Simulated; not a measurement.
**BaBr3: one candidate of a structure search**

The task: take a trial cell of BaBr3 to zero force and stress.

Computed with an electronic-structure code (DFT PBE, scalar-relativistic, plane waves, PAW, unless a step's input says otherwise).

**1. The structure to begin with**

It takes space group Im-3m (No. 229, cubic). Conventional cell: a = 8.380 Å, b = 8.380 Å, c = 8.380 Å, α = 90.00°, β = 90.00°, γ = 90.00°. Ba (site symmetry m-3m) has 6 Br at 4.19 Å as nearest neighbours. Around Br (site symmetry 4/mmm) lie 2 Ba at 4.19 Å and 4 Br at 4.19 Å.

As a file:

```
CELL_PARAMETERS angstrom
-4.18999 4.18999 4.18999
4.18999 -4.18999 4.18999
4.18999 4.18999 -4.18999
ATOMIC_POSITIONS crystal
Ba 0.00000 0.00000 0.00000
Br 0.00000 0.50000 0.50000
Br 0.50000 0.00000 0.50000
Br 0.50000 0.50000 0.00000
```

A structure generator made this guess: random cell by space group and Wyckoff sites (Im-3m, No. 229). Its size is a rough estimate.

**2. The guess as it stands, on a coarse mesh**

Contents of input.yaml:

```yaml
crystal:
  lattice:
    - [-4.18999195, 4.18999195, 4.18999195]
    - [4.18999195, -4.18999195, 4.18999195]
    - [4.18999195, 4.18999195, -4.18999195]
  atoms:
    - { symbol: Ba, position: [0.0, 0.0, 0.0] }
    - { symbol: Br, position: [0.0, 0.5, 0.5] }
    - { symbol: Br, position: [0.5, 0.0, 0.5] }
    - { symbol: Br, position: [0.5, 0.5, 0.0] }
basis:
  ecutwfc: 420
kpoints:
  mp_grid: { grid: [4, 4, 4] }
hamiltonian:
  xc: pbe
scf:
  occupations: { method: gaussian, width: 0.1 }
  lower_state_search: "off"
output:
  forces: true
  stress: true
  eigenvalues: true
```

On the command line:

```console
$ dft run input.yaml --threads 1 --pin off --max-ram 2048MiB --backend cpu --events-out ev --progress --plain --runs-dir out
```

The log of the run, cut to the lines that bear on the results:

```text
[...]
SCF converged after 6 iterations
Free energy (F): -14302.009448 eV
[...]
E sigma→0 (E₀):  -14301.983791 eV
Entropy (-TS):   -0.051313 eV (-12.828 meV/atom)
Fermi energy:    -1.041346 eV
[...]
--- Forces (eV/Å), atoms counted from 1 ---
  atom   1  Ba    -0.00000000     0.00000000    -0.00000000
  atom   2  Br     0.00000000    -0.00000000     0.00000000
  atom   3  Br     0.00000000    -0.00000000    -0.00000000
  atom   4  Br     0.00000000     0.00000000    -0.00000000
[...]
--- Stress (GPa, compression-positive) ---
       -2.919567      -0.000000       0.000000
        0.000000      -2.919567      -0.000000
       -0.000000       0.000000      -2.919567
  P = ⅓ Tr σ = -2.9196 GPa (-29.196 kbar)
--- Band table (eV; the first three rows and the last of 8) ---
  k-point 0: bands = ["-30.5148", "-15.4974", "-15.4974", "-15.4974", "-13.6839", "-13.5685", "-13.5685", "-1.9835", "-1.9835", "-1.9835", "-1.9362", "-1.9362", "-1.9362", "-1.0179", "-1.0179", "-1.0179", "1.3602", "1.8915", "1.8915", "1.8915"]
[...]
```

It took 2.4 s on 1 thread of Arm Neoverse V2, shared host; peak memory 0.44 GiB.

Read-out: pressure -2.9 GPa, largest force 0.00 eV/Å, gap on this mesh none (metal). A guess like this is first relaxed loosely on the coarse mesh.

(Continued in part 2 of 3.)
